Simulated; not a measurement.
# Cs3W: a trial structure relaxed, part 2 of 2

Where does Cs3W go from the start given, anti-AlF3 type (R-3c, No. 167)?

DFT PBE, scalar-relativistic, plane waves, PAW.

## (4) The relaxation

The input, input.yaml:

```yaml
crystal:
  lattice:
    - [4.2982144627, 2.4815752771, 7.5781275388]
    - [-4.2982144627, 2.4815752771, 7.5781275388]
    - [0.0, -4.9631505542, 7.5781275388]
  atoms:
    - { symbol: Cs, position: [0.6251397819, 0.8748602181, 0.25] }
    - { symbol: Cs, position: [0.25, 0.6251397819, 0.8748602181] }
    - { symbol: Cs, position: [0.8748602181, 0.25, 0.6251397819] }
    - { symbol: Cs, position: [0.3748602181, 0.1251397819, 0.75] }
    - { symbol: Cs, position: [0.75, 0.3748602181, 0.1251397819] }
    - { symbol: Cs, position: [0.1251397819, 0.75, 0.3748602181] }
    - { symbol: W, position: [0.0, 0.0, 0.0] }
    - { symbol: W, position: [0.5, 0.5, 0.5] }
basis:
  ecutwfc: 420
kpoints:
  mp_grid: { grid: [6, 6, 6] }
hamiltonian:
  xc: pbe
scf:
  occupations: { method: gaussian, width: 0.1 }
output:
  forces: true
  stress: true
  eigenvalues: true
relax:
  adjacent_minimum: "off"
  f_tol: 0.01
  max_steps: 80
  cell: { stress_tol: 0.05 }
```

Run with:

```console
dft run input.yaml --threads 1 --pin off --max-ram 2560MiB --backend cpu --events-out ev --progress --plain --runs-dir out
```

The program printed:

```text
Warning: RAYON_NUM_THREADS=1 ignored (pool sized by the plan → 1); use --threads N
[... 9 set-up lines as earlier in the session ...]
Crystal: 8 atoms, lattice volume = 484.985 Å³
Basis set: ecut = 420 eV, 9457 PW (Γ), exchange–correlation on 128×128×128 points (8 copies of the dense FFT grid, shifted against one another)
Bands: 50, of which v1, the nominal top of the filled ones, is band 41 counted from 1 (40 counted from 0)
[... 1 set-up line as earlier in the session ...]
Space group: R-3c (ITA 167), of the structure as read, at distance tolerance 7.9e-5 Å
k-points: 32 of 216
[... 8 set-up lines as earlier in the session ...]
SCF iter   1: F=—  HF=-54779.481205 eV  |F-HF|=—  |Δ(HF+E_count)|=         —  Δρ=2.00e-2  dr2=7.27e0  ethr=1.77e-3  ⟨swp⟩=8.6  Hψ=7117  notcnv=0
preconditioner: auto → LDOS  [metal: Δε(μ)=0.005 eV  Ē_g=7.587 eV  σ=0.100 eV  W_gap=0.03  n_scr=64 (ndim 8)  ℏωp=12.4 eV  f_vac=0.124  D(μ)=17.73/eV (n_scr^D=144)  β→1.0]
SCF iter   2: F=—  HF=-54778.900977 eV  |F-HF|=—  |Δ(HF+E_count)|=   5.80e-1  Δρ=4.69e-3  dr2=9.35e-2  ethr=1.77e-3  ⟨swp⟩=3.0  Hψ=2552  notcnv=0  defer=39
SCF iter   3: F=—  HF=-54778.949214 eV  |F-HF|=—  |Δ(HF+E_count)|=   4.82e-2  Δρ=4.40e-3  dr2=1.17e-1  ethr=1.14e-4  ⟨swp⟩=2.0  Hψ=3128  notcnv=0  defer=36
SCF iter   4: F=—  HF=-54778.935830 eV  |F-HF|=—  |Δ(HF+E_count)|=   1.34e-2  Δρ=1.72e-3  dr2=1.24e-2  ethr=1.14e-4  ⟨swp⟩=2.0  Hψ=1780  notcnv=0  defer=36
SCF iter   5: F=—  HF=-54778.934611 eV  |F-HF|=—  |Δ(HF+E_count)|=   1.22e-3  Δρ=4.02e-4  dr2=3.09e-3  ethr=1.51e-5  ⟨swp⟩=2.0  Hψ=1754  notcnv=0  defer=36
SCF iter   6: F=—  HF=-54778.934768 eV  |F-HF|=—  |Δ(HF+E_count)|=   1.57e-4  Δρ=1.18e-4  dr2=2.38e-4  ethr=3.77e-6  ⟨swp⟩=2.2  Hψ=2129  notcnv=0  defer=36
SCF iter   7: F=—  HF=-54778.934805 eV  |F-HF|=—  |Δ(HF+E_count)|=   3.69e-5  Δρ=5.59e-5  dr2=3.38e-5  ethr=2.91e-7  ⟨swp⟩=2.8  Hψ=2697  notcnv=0  defer=36
SCF iter   8: F=—  HF=-54778.935043 eV  |F-HF|=—  |Δ(HF+E_count)|=   2.39e-4  Δρ=1.65e-5  dr2=2.09e-6  ethr=4.12e-8  ⟨swp⟩=2.1  Hψ=2512  notcnv=0  defer=35
SCF iter   9: F=—  HF=-54778.935044 eV  |F-HF|=—  |Δ(HF+E_count)|=   4.52e-7  Δρ=8.42e-6  dr2=1.31e-6  ethr=2.55e-9  ⟨swp⟩=2.0  Hψ=2608  notcnv=0  defer=35
SCF iter  10: F=-54778.935044 eV  HF=-54778.935044 eV  |F-HF|=1.90e-8  |Δ(HF+E_count)|=   1.20e-8  Δρ=2.00e-6  dr2=5.05e-8  ethr=1.22e-10  ⟨swp⟩=13.3  Hψ=7150  notcnv=0
SCF 1 converged in 10 iterations: F = -54778.935044 eV  dr2 = 5.05e-8
relax step   1: F+E_penalty+E_count = -54778.93504365 eV  Δ(F+E_penalty+E_count) = +0.000e0 eV  max|allowed force component| = 3.087e-3 eV/Å  Δτ_max = 0.0000 Å  P = +0.050 GPa  Ω = 484.985 Å³  (10 SCF iters, dr2 threshold 1.00e-7 eV, accepted)
Crystal: 8 atoms, lattice volume = 486.057 Å³
Basis set: ecut = 420 eV, 9547 PW (Γ), exchange–correlation on 128×128×128 points (8 copies of the dense FFT grid, shifted against one another)
[... 2 set-up lines as earlier in the session ...]
iter 1 solved again at ethr=1.42e-6 eV; its pass at ethr=3.10e-3 eV (dr2=1.16e-3 eV) is discarded
SCF iter   1: F=—  HF=-54778.937903 eV  |F-HF|=—  |Δ(HF+E_count)|=         —  Δρ=4.10e-4  dr2=6.37e-4  ethr=1.42e-6  ⟨swp⟩=3.4  Hψ=7675  notcnv=0
preconditioner: auto → LDOS  [metal: Δε(μ)=0.008 eV  Ē_g=7.456 eV  σ=0.100 eV  W_gap=0.05  n_scr=64 (ndim 8)  ℏωp=12.4 eV  f_vac=0.136  D(μ)=18.90/eV (n_scr^D=156)  β→1.0]
SCF iter   2: F=—  HF=-54778.938106 eV  |F-HF|=—  |Δ(HF+E_count)|=   2.03e-4  Δρ=5.20e-4  dr2=1.06e-3  ethr=7.77e-7  ⟨swp⟩=2.0  Hψ=2934  notcnv=0
SCF iter   3: F=—  HF=-54778.937860 eV  |F-HF|=—  |Δ(HF+E_count)|=   2.46e-4  Δρ=9.21e-5  dr2=4.24e-5  ethr=7.77e-7  ⟨swp⟩=2.0  Hψ=1776  notcnv=0
SCF iter   4: F=—  HF=-54778.938101 eV  |F-HF|=—  |Δ(HF+E_count)|=   2.41e-4  Δρ=1.43e-5  dr2=3.14e-6  ethr=5.18e-8  ⟨swp⟩=2.0  Hψ=1902  notcnv=0
SCF iter   5: F=—  HF=-54778.938102 eV  |F-HF|=—  |Δ(HF+E_count)|=   9.65e-7  Δρ=6.83e-6  dr2=5.48e-7  ethr=3.83e-9  ⟨swp⟩=3.0  Hψ=2839  notcnv=0
SCF iter   6: F=-54778.938101 eV  HF=-54778.938101 eV  |F-HF|=1.17e-9  |Δ(HF+E_count)|=   6.46e-9  Δρ=1.82e-6  dr2=1.62e-8  ethr=9.63e-11  ⟨swp⟩=4.8  Hψ=7321  notcnv=0
SCF 2 converged in 6 iterations: F = -54778.938101 eV  dr2 = 1.62e-8
relax step   2: F+E_penalty+E_count = -54778.93810150 eV  Δ(F+E_penalty+E_count) = -3.058e-3 eV  max|allowed force component| = 3.603e-3 eV/Å  Δτ_max = 0.0003 Å  P = +0.038 GPa  Ω = 486.057 Å³  energy of the carried Pulay correction = -1.943e-5 eV  (6 SCF iters, dr2 threshold 7.90e-8 eV, accepted)
Crystal: 8 atoms, lattice volume = 489.937 Å³
Basis set: ecut = 420 eV, 9537 PW (Γ), exchange–correlation on 128×128×128 points (8 copies of the dense FFT grid, shifted against one another)
iter 1 solved again at ethr=1.65e-4 eV; its pass at ethr=3.10e-3 eV (dr2=1.35e-1 eV) is discarded
SCF iter   1: F=—  HF=-54778.961248 eV  |F-HF|=—  |Δ(HF+E_count)|=         —  Δρ=3.98e-3  dr2=1.35e-1  ethr=1.65e-4  ⟨swp⟩=1.0  Hψ=8447  notcnv=0
preconditioner: auto → LDOS  [metal: Δε(μ)=0.005 eV  Ē_g=7.446 eV  σ=0.100 eV  W_gap=0.03  n_scr=64 (ndim 8)  ℏωp=12.3 eV  f_vac=0.133  D(μ)=18.39/eV (n_scr^D=144)  β→1.0]
SCF iter   2: F=—  HF=-54778.971553 eV  |F-HF|=—  |Δ(HF+E_count)|=   1.03e-2  Δρ=4.76e-3  dr2=9.66e-2  ethr=1.64e-4  ⟨swp⟩=2.0  Hψ=2933  notcnv=0
SCF iter   3: F=—  HF=-54778.951404 eV  |F-HF|=—  |Δ(HF+E_count)|=   2.01e-2  Δρ=8.88e-4  dr2=1.03e-2  ethr=1.18e-4  ⟨swp⟩=1.6  Hψ=1626  notcnv=0
SCF iter   4: F=—  HF=-54778.951707 eV  |F-HF|=—  |Δ(HF+E_count)|=   3.04e-4  Δρ=2.15e-4  dr2=5.80e-4  ethr=1.25e-5  ⟨swp⟩=2.0  Hψ=1813  notcnv=0
SCF iter   5: F=—  HF=-54778.951758 eV  |F-HF|=—  |Δ(HF+E_count)|=   5.05e-5  Δρ=5.02e-5  dr2=2.87e-5  ethr=7.08e-7  ⟨swp⟩=2.0  Hψ=1851  notcnv=0
SCF iter   6: F=—  HF=-54778.952005 eV  |F-HF|=—  |Δ(HF+E_count)|=   2.48e-4  Δρ=2.06e-5  dr2=4.27e-6  ethr=3.49e-8  ⟨swp⟩=2.0  Hψ=2525  notcnv=0
SCF iter   7: F=—  HF=-54778.952006 eV  |F-HF|=—  |Δ(HF+E_count)|=   2.32e-7  Δρ=5.24e-6  dr2=4.66e-7  ethr=5.21e-9  ⟨swp⟩=2.8  Hψ=2692  notcnv=0
SCF iter   8: F=—  HF=-54778.952006 eV  |F-HF|=—  |Δ(HF+E_count)|=   1.18e-7  Δρ=2.41e-6  dr2=5.95e-8  ethr=7.21e-11  ⟨swp⟩=10.3  Hψ=7242  notcnv=0
SCF iter   9: F=-54778.952006 eV  HF=-54778.952006 eV  |F-HF|=2.55e-10  |Δ(HF+E_count)|=   1.14e-8  Δρ=6.15e-7  dr2=1.92e-9  ethr=7.21e-11  ⟨swp⟩=4.2  Hψ=4721  notcnv=0
SCF 3 converged in 9 iterations: F = -54778.952006 eV  dr2 = 1.92e-9
relax step   3: F+E_penalty+E_count = -54778.95200583 eV  Δ(F+E_penalty+E_count) = -1.390e-2 eV  max|allowed force component| = 7.833e-3 eV/Å  Δτ_max = 0.0344 Å  P = -0.058 GPa  Ω = 489.937 Å³  energy of the carried Pulay correction = -8.626e-5 eV  (9 SCF iters, dr2 threshold 5.91e-8 eV, accepted)
[... 15 lines left out ...]
relax step   4: F+E_penalty+E_count = -54778.95502644 eV  Δ(F+E_penalty+E_count) = -3.021e-3 eV  max|allowed force component| = 1.630e-3 eV/Å  Δτ_max = 0.0450 Å  P = -0.075 GPa  Ω = 486.301 Å³  energy of the carried Pulay correction = -1.777e-5 eV  (9 SCF iters, dr2 threshold 8.96e-9 eV, accepted)
[... 14 lines left out ...]
relax step   5: F+E_penalty+E_count = -54778.95884012 eV  Δ(F+E_penalty+E_count) = -3.814e-3 eV  max|allowed force component| = 1.187e-2 eV/Å  Δτ_max = 0.1019 Å  P = -0.064 GPa  Ω = 472.484 Å³  energy of the carried Pulay correction = +2.458e-4 eV  (9 SCF iters, dr2 threshold 1.47e-8 eV, accepted)
[... 13 lines left out ...]
relax step   6: F+E_penalty+E_count = -54778.96002959 eV  Δ(F+E_penalty+E_count) = -1.189e-3 eV  max|allowed force component| = 2.667e-3 eV/Å  Δτ_max = 0.0216 Å  P = -0.023 GPa  Ω = 471.519 Å³  energy of the carried Pulay correction = +2.638e-4 eV  (8 SCF iters, dr2 threshold 1.15e-8 eV, accepted)
[... 16 lines left out ...]
relax step   7: F+E_penalty+E_count = -54778.96024290 eV  Δ(F+E_penalty+E_count) = -2.133e-4 eV  max|allowed force component| = 1.725e-4 eV/Å  Δτ_max = 0.0041 Å  P = +0.001 GPa  Ω = 468.800 Å³  energy of the carried Pulay correction = +3.163e-4 eV  (10 SCF iters, accepted)
[... 1 set-up line as earlier in the session ...]
iter 1 solved again at ethr=1.21e-6 eV; its pass at ethr=3.10e-3 eV (dr2=9.92e-4 eV) is discarded
SCF iter   1: F=—  HF=-54778.959305 eV  |F-HF|=—  |Δ(HF+E_count)|=         —  Δρ=7.52e-5  dr2=2.47e-6  ethr=1.21e-6  ⟨swp⟩=4.5  Hψ=11812  notcnv=0
eigensolver tolerance schedule: the retry pair's looser diagonalisation over-reported the residual by 401.34 of it (diagonalisation noise at 0.19 of the residual, at the tolerance the schedule requests for it); recorded, not acted on — ethr = c·dr2/N_el stays at c = 1.0e-1
preconditioner: auto → LDOS  [metal: Δε(μ)=0.007 eV  Ē_g=7.458 eV  σ=0.100 eV  W_gap=0.04  n_scr=64 (ndim 8)  ℏωp=12.6 eV  f_vac=0.086  D(μ)=17.53/eV (n_scr^D=138)  β→1.0]
SCF iter   2: F=—  HF=-54778.959997 eV  |F-HF|=—  |Δ(HF+E_count)|=   6.92e-4  Δρ=1.27e-5  dr2=7.25e-7  ethr=3.01e-9  ⟨swp⟩=2.3  Hψ=2965  notcnv=0
SCF iter   3: F=—  HF=-54778.959997 eV  |F-HF|=—  |Δ(HF+E_count)|=   1.46e-7  Δρ=9.49e-6  dr2=3.55e-7  ethr=8.84e-10  ⟨swp⟩=2.0  Hψ=2913  notcnv=0
SCF iter   4: F=—  HF=-54778.959997 eV  |F-HF|=—  |Δ(HF+E_count)|=   4.15e-8  Δρ=1.65e-6  dr2=3.08e-8  ethr=4.33e-10  ⟨swp⟩=1.7  Hψ=1635  notcnv=0
SCF iter   5: F=—  HF=-54778.959997 eV  |F-HF|=—  |Δ(HF+E_count)|=   6.90e-8  Δρ=7.32e-7  dr2=7.71e-9  ethr=3.76e-11  ⟨swp⟩=2.0  Hψ=1771  notcnv=0
SCF iter   6: F=—  HF=-54778.959997 eV  |F-HF|=—  |Δ(HF+E_count)|=  8.59e-10  Δρ=1.55e-7  dr2=9.77e-11  ethr=9.41e-12  ⟨swp⟩=2.0  Hψ=1828  notcnv=0
SCF iter   7: F=-54778.959997 eV  HF=-54778.959997 eV  |F-HF|=7.28e-12  |Δ(HF+E_count)|=  1.09e-10  Δρ=3.84e-8  dr2=1.12e-11  ethr=1.00e-12  ⟨swp⟩=9.1  Hψ=6491  notcnv=0
SCF 8 converged in 7 iterations: F = -54778.959997 eV  dr2 = 1.12e-11
relax step   8: F+E_penalty+E_count = -54778.95999692 eV  Δ(F+E_penalty+E_count) = +2.460e-4 eV  max|allowed force component| = 1.764e-4 eV/Å  Δτ_max = 0.0000 Å  P = +0.001 GPa  Ω = 468.800 Å³  stress off target by 1.92e-3 GPa  SCF on the basis re-selected at this cell (its energy is not comparable with the rows above)  (7 SCF iters)
basis re-selected at this cell: Δ(F+E_penalty+E_count) = +2.460e-4 eV, ΔP = +0.000 GPa vs the last step (what re-selecting the basis moved, of the pressure what is left beyond the Pulay correction that the steps carried, after the strain that the cell walked since its last selection, with what the two solves' SCF thresholds leave and, on support functions, any second-order correction that the steps lacked; it is no measure of the basis error at this ecutwfc). This SCF's stress stands 1.92e-3 GPa from its target on what of the cell is left free (relax.cell.stress_tol is 5.00e-2 GPa) and its largest allowed force component is 1.76e-4 eV/Å (relax.f_tol is 1.00e-2 eV/Å): within both
SCF converged after 7 iterations
Free energy (F): -54778.959997 eV
Harris-Foulkes:  -54778.959997 eV  (|F-HF|=7.28e-12)
Internal energy: -54778.872339 eV  (E = F + TS)
E sigma→0 (E₀):  -54778.916168 eV
Entropy (-TS):   -0.087658 eV (-10.957 meV/atom)
Fermi energy:    5.234861 eV
--- Per-component energies (eV) ---
  E_band       = -949.366852
  E_kinetic    = 1746.431643
  E_local      = -5633.514911  (includes V_loc(G=0)·N_el)
  E_nonlocal   = 196.969041
  E_hartree    = 2169.472249
  E_xc         = -1568.361010
  E_vxc        = -1222.146768  (∫ρ·V_xc dr)
  E_paw        = -47527.596066  (= ΣΔE_a)
  E_vpaw       = -376.050348  (= ΣTr[D̂ρ^β])
  E_aug_tail   = -0.000130  (compensation charges beyond the density's cutoff)
  E_ewald      = -4162.273155
  E_smearing   = -0.087658  (= −TS)
  E_closure    = 0.000000  (closes the sum)
  Σ components = -54778.959997   (vs F -54778.959997, Δ=0.00e0)
--- Forces (eV/Å), atoms counted from 1 ---
  atom   1  Cs    -0.00017642     0.00000000    -0.00000000
  atom   2  Cs     0.00008821    -0.00015279     0.00000000
  atom   3  Cs     0.00008821     0.00015279     0.00000000
  atom   4  Cs     0.00017642    -0.00000000     0.00000000
  atom   5  Cs    -0.00008821     0.00015279    -0.00000000
  atom   6  Cs    -0.00008821    -0.00015279    -0.00000000
  atom   7  W      0.00000000    -0.00000000     0.00000000
  atom   8  W      0.00000000     0.00000000     0.00000000
  max |Σ_I F_I| component: 2.33e-18 eV/Å
--- Stress (GPa, compression-positive) ---
        0.001230      -0.000000      -0.000000
       -0.000000       0.001230      -0.000000
       -0.000000      -0.000000       0.001918
  P = ⅓ Tr σ = 0.0015 GPa (0.015 kbar)
--- Band table (eV; the first three rows and the last of 32) ---
  k-point 0: bands = ["-68.0987", "-68.0987", "-32.3710", "-32.3710", "-32.3709", "-32.3709", "-32.3425", "-32.3423", "-17.5957", "-17.5588", "-17.5375", "-17.5375", "-17.5374", "-17.5374", "-4.9018", "-4.7165", "-4.6565", "-4.6565", "-4.6392", "-4.6392", "-4.6386", "-4.5354", "-4.5073", "-4.4108", "-4.4108", "-4.4069", "-4.4069", "-4.3065", "-4.3065", "-4.2828", "-4.2265", "-4.2265", "2.6099", "4.6644", "4.8102", "4.8102", "4.8524", "4.9129", "4.9129", "5.2299", "5.3665", "5.4269", "5.4269", "5.4525", "5.9619", "5.9619", "6.1231", "6.1231", "6.6448", "6.9678"]
  k-point 1: bands = ["-68.0987", "-68.0987", "-32.3710", "-32.3710", "-32.3709", "-32.3709", "-32.3425", "-32.3424", "-17.5917", "-17.5573", "-17.5411", "-17.5392", "-17.5378", "-17.5373", "-4.8912", "-4.7222", "-4.7096", "-4.6735", "-4.6690", "-4.5844", "-4.5627", "-4.5012", "-4.4762", "-4.4354", "-4.4103", "-4.3985", "-4.3979", "-4.3352", "-4.3146", "-4.2955", "-4.2677", "-4.2385", "2.7403", "4.4682", "4.8264", "4.8352", "4.8621", "4.9102", "4.9371", "5.1571", "5.2651", "5.3569", "5.3845", "5.5841", "5.8281", "5.9490", "6.2318", "6.4058", "6.4650", "6.8106"]
  k-point 2: bands = ["-68.0987", "-68.0987", "-32.3710", "-32.3710", "-32.3709", "-32.3709", "-32.3425", "-32.3424", "-17.5808", "-17.5556", "-17.5482", "-17.5418", "-17.5393", "-17.5390", "-4.8592", "-4.7672", "-4.7037", "-4.6739", "-4.6597", "-4.5105", "-4.5009", "-4.4772", "-4.4724", "-4.4518", "-4.4059", "-4.4027", "-4.3905", "-4.3652", "-4.3557", "-4.3235", "-4.3072", "-4.2716", "3.0872", "4.0397", "4.8795", "4.8804", "4.9023", "4.9321", "4.9870", "5.0260", "5.1287", "5.2243", "5.3173", "5.5487", "5.7734", "6.0765", "6.2178", "6.3653", "6.4170", "7.0655"]
  k-point 31: bands = ["-68.0987", "-68.0987", "-32.3709", "-32.3709", "-32.3709", "-32.3709", "-32.3424", "-32.3424", "-17.5773", "-17.5773", "-17.5374", "-17.5374", "-17.5374", "-17.5374", "-4.7567", "-4.7567", "-4.6188", "-4.6188", "-4.6188", "-4.6188", "-4.5591", "-4.5591", "-4.4909", "-4.4909", "-4.4395", "-4.4395", "-4.4395", "-4.4395", "-4.2679", "-4.2679", "-4.2679", "-4.2679", "3.4739", "3.4739", "4.9899", "4.9899", "5.0048", "5.0048", "5.0048", "5.0048", "5.3438", "5.3438", "5.3438", "5.3438", "5.5902", "5.5902", "6.8382", "6.8382", "6.9231", "6.9231"]
--- Relaxed structure (7 steps of the walk, 7 accepted, 1 SCFs on fresh bases) ---
  F+E_penalty+E_count = -54778.95999692 eV   max|allowed force component| = 1.764e-4 eV/Å   (the final SCF, on the basis selected at the relaxed cell)
  cell:  # Å, volume = 468.7999 Å³
    - [4.086914287940986, 2.359581064297655, 8.102253038659198]
    - [-4.086914287940986, 2.359581064297655, 8.102253038659198]
    - [-2.982515650255041e-33, -4.719162128595311, 8.102253038659198]
  atoms:
    - { symbol: Cs, position: [0.6061339173227214, 0.8938660826772789, 0.25000000000000006] }
    - { symbol: Cs, position: [0.25, 0.6061339173227214, 0.8938660826772791] }
    - { symbol: Cs, position: [0.8938660826772787, 0.2500000000000001, 0.6061339173227214] }
    - { symbol: Cs, position: [0.39386608267727863, 0.10613391732272132, 0.75] }
    - { symbol: Cs, position: [0.7500000000000002, 0.39386608267727874, 0.10613391732272137] }
    - { symbol: Cs, position: [0.10613391732272137, 0.75, 0.39386608267727863] }
    - { symbol: W, position: [-1.791625221256717e-19, 2.2285260005706e-19, -4.369007793138835e-20] }
    - { symbol: W, position: [0.5000000000000001, 0.5000000000000001, 0.5000000000000002] }
```

Wall time 7.6 min (1 thread of Arm Neoverse V2, shared host); peak memory 1 GiB.

Step by step:

```
step  E - E(step 1) (eV/cell)  largest force component (eV/Å)  pressure (GPa)  volume (Å³)
   1                   0.0000                          0.0031            0.05       484.99
   2                  -0.0031                          0.0036            0.04       486.06
   3                  -0.0170                          0.0078           -0.06       489.94
   4                  -0.0200                          0.0016           -0.07       486.30
   5                  -0.0238                          0.0119           -0.06       472.48
   6                  -0.0250                          0.0027           -0.02       471.52
   7                  -0.0252                          0.0002            0.00       468.80
   8                  -0.0250                          0.0002            0.00       468.80
```

Step 1 is the start. Step 8 repeats the geometry before it on a plane-wave basis chosen anew for that cell, so its energy need not be comparable with the rows above.

Lengths and angles in the start's conventional setting:

|  | before | after | change |
| --- | --- | --- | --- |
| a (Å) | 8.596 | 8.174 | -4.9 % |
| b (Å) | 8.596 | 8.174 | -4.9 % |
| c (Å) | 22.734 | 24.307 | +6.9 % |
| volume (Å³/atom) | 60.62 | 58.60 | -3.3 % |
| shortest distance (Å) | 3.301 | 3.325 | +0.7 % |
| space group (0.01 Å) | R-3c | R-3c | same |

The run keeps the 12 symmetry operations of the start, so it could not have lowered the symmetry.

## (5) Changed: ecutrho_ratio 8, mp_grid.shift [0.5, 0.5, 0.5]

The input, input.yaml:

```yaml
crystal:
  lattice:
    - [4.0869142879, 2.3595810643, 8.1022530387]
    - [-4.0869142879, 2.3595810643, 8.1022530387]
    - [0.0, -4.7191621286, 8.1022530387]
  atoms:
    - { symbol: Cs, position: [0.6061339173, 0.8938660827, 0.25] }
    - { symbol: Cs, position: [0.25, 0.6061339173, 0.8938660827] }
    - { symbol: Cs, position: [0.8938660827, 0.25, 0.6061339173] }
    - { symbol: Cs, position: [0.3938660827, 0.1061339173, 0.75] }
    - { symbol: Cs, position: [0.75, 0.3938660827, 0.1061339173] }
    - { symbol: Cs, position: [0.1061339173, 0.75, 0.3938660827] }
    - { symbol: W, position: [0.0, 0.0, 0.0] }
    - { symbol: W, position: [0.5, 0.5, 0.5] }
basis:
  ecutwfc: 420
  ecutrho_ratio: 8
kpoints:
  mp_grid: { grid: [6, 6, 6], shift: [0.5, 0.5, 0.5] }
hamiltonian:
  xc: pbe
scf:
  occupations: { method: gaussian, width: 0.1 }
output:
  forces: true
  eigenvalues: true
  stress: true
```

Run with:

```console
dft run input.yaml --threads 1 --pin off --max-ram 2560MiB --backend cpu --events-out ev --progress --plain --runs-dir out
```

The program printed, shortened:

```text
Warning: RAYON_NUM_THREADS=1 ignored (pool sized by the plan → 1); use --threads N
[...]
[... 4 set-up lines as earlier in the session ...]
[...]
Crystal: 8 atoms, lattice volume = 468.800 Å³
Basis set: ecut = 420 eV, 9177 PW (Γ), exchange–correlation on 180×180×180 points (8 copies of the dense FFT grid, shifted against one another)
Bands: 50, of which v1, the nominal top of the filled ones, is band 41 counted from 1 (40 counted from 0)
[... 1 set-up line as earlier in the session ...]
Space group: R-3c (ITA 167), of the structure as read, at distance tolerance 7.8e-5 Å
k-points: 28 of 216
[...]
SCF iter   1: F=—  HF=-54779.446354 eV  |F-HF|=—  |Δ(HF+E_count)|=         —  Δρ=1.92e-2  dr2=6.54e0  ethr=1.77e-3  ⟨swp⟩=8.7  Hψ=6172  notcnv=0
[...]
SCF converged after 10 iterations
Free energy (F): -54778.959950 eV
[...]
E sigma→0 (E₀):  -54778.916032 eV
Entropy (-TS):   -0.087836 eV (-10.979 meV/atom)
Fermi energy:    5.235027 eV
[...]
--- Forces (eV/Å), atoms counted from 1 ---
  atom   1  Cs    -0.00013551     0.00000000     0.00000000
  atom   2  Cs     0.00006775    -0.00011735     0.00000000
  atom   3  Cs     0.00006775     0.00011735     0.00000000
  atom   4  Cs     0.00013551     0.00000000     0.00000000
  atom   5  Cs    -0.00006775     0.00011735    -0.00000000
  atom   6  Cs    -0.00006775    -0.00011735     0.00000000
  atom   7  W     -0.00000000     0.00000000     0.00000000
  atom   8  W      0.00000000     0.00000000    -0.00000000
[...]
--- Stress (GPa, compression-positive) ---
        0.001392       0.000000       0.000000
        0.000000       0.001392       0.000000
       -0.000000       0.000000       0.002324
  P = ⅓ Tr σ = 0.0017 GPa (0.017 kbar)
--- Band table (eV; the first three rows and the last of 28) ---
[...]
```

Wall time 49 s (1 thread of Arm Neoverse V2, shared host); peak memory 1.4 GiB.

```
    run     ending  energy change  pressure (GPa)  gap (eV)  force (eV/Å)  cycles     time
 step 4  converged              0             0.0      0.00          0.00       -  7.6 min
variant  converged   0.0 meV/atom             0.0      0.00          0.00      10     49 s
```

Changing the numerical grids and k-point mesh hardly moves the energy: 0.0 meV/atom.

## (6) Results

The summary covers parts 1 to 2. Changes of volume or cell count from the first structure of part 1.

Formation energies count from the elements, computed with the same settings in runs not shown here.

| quantity | value |
| --- | --- |
| cell (conventional) | a = 8.174 Å, b = 8.174 Å, c = 24.307 Å, α = 90.00°, β = 90.00°, γ = 120.00° |
| space group | R-3c (No. 167) |
| volume | 58.60 Å³/atom |
| gap on the mesh | none (metal) |
| formation energy from the elements | +1.915 eV/atom |

The space group stayed R-3c, and from the first guess the volume went from 41.65 to 58.60 Å³/atom. The formation energy of +1.91 eV/atom is positive, so the elements lie lower than this structure; another structure of the compound can lie lower. The runs treat W without spin-orbit coupling.
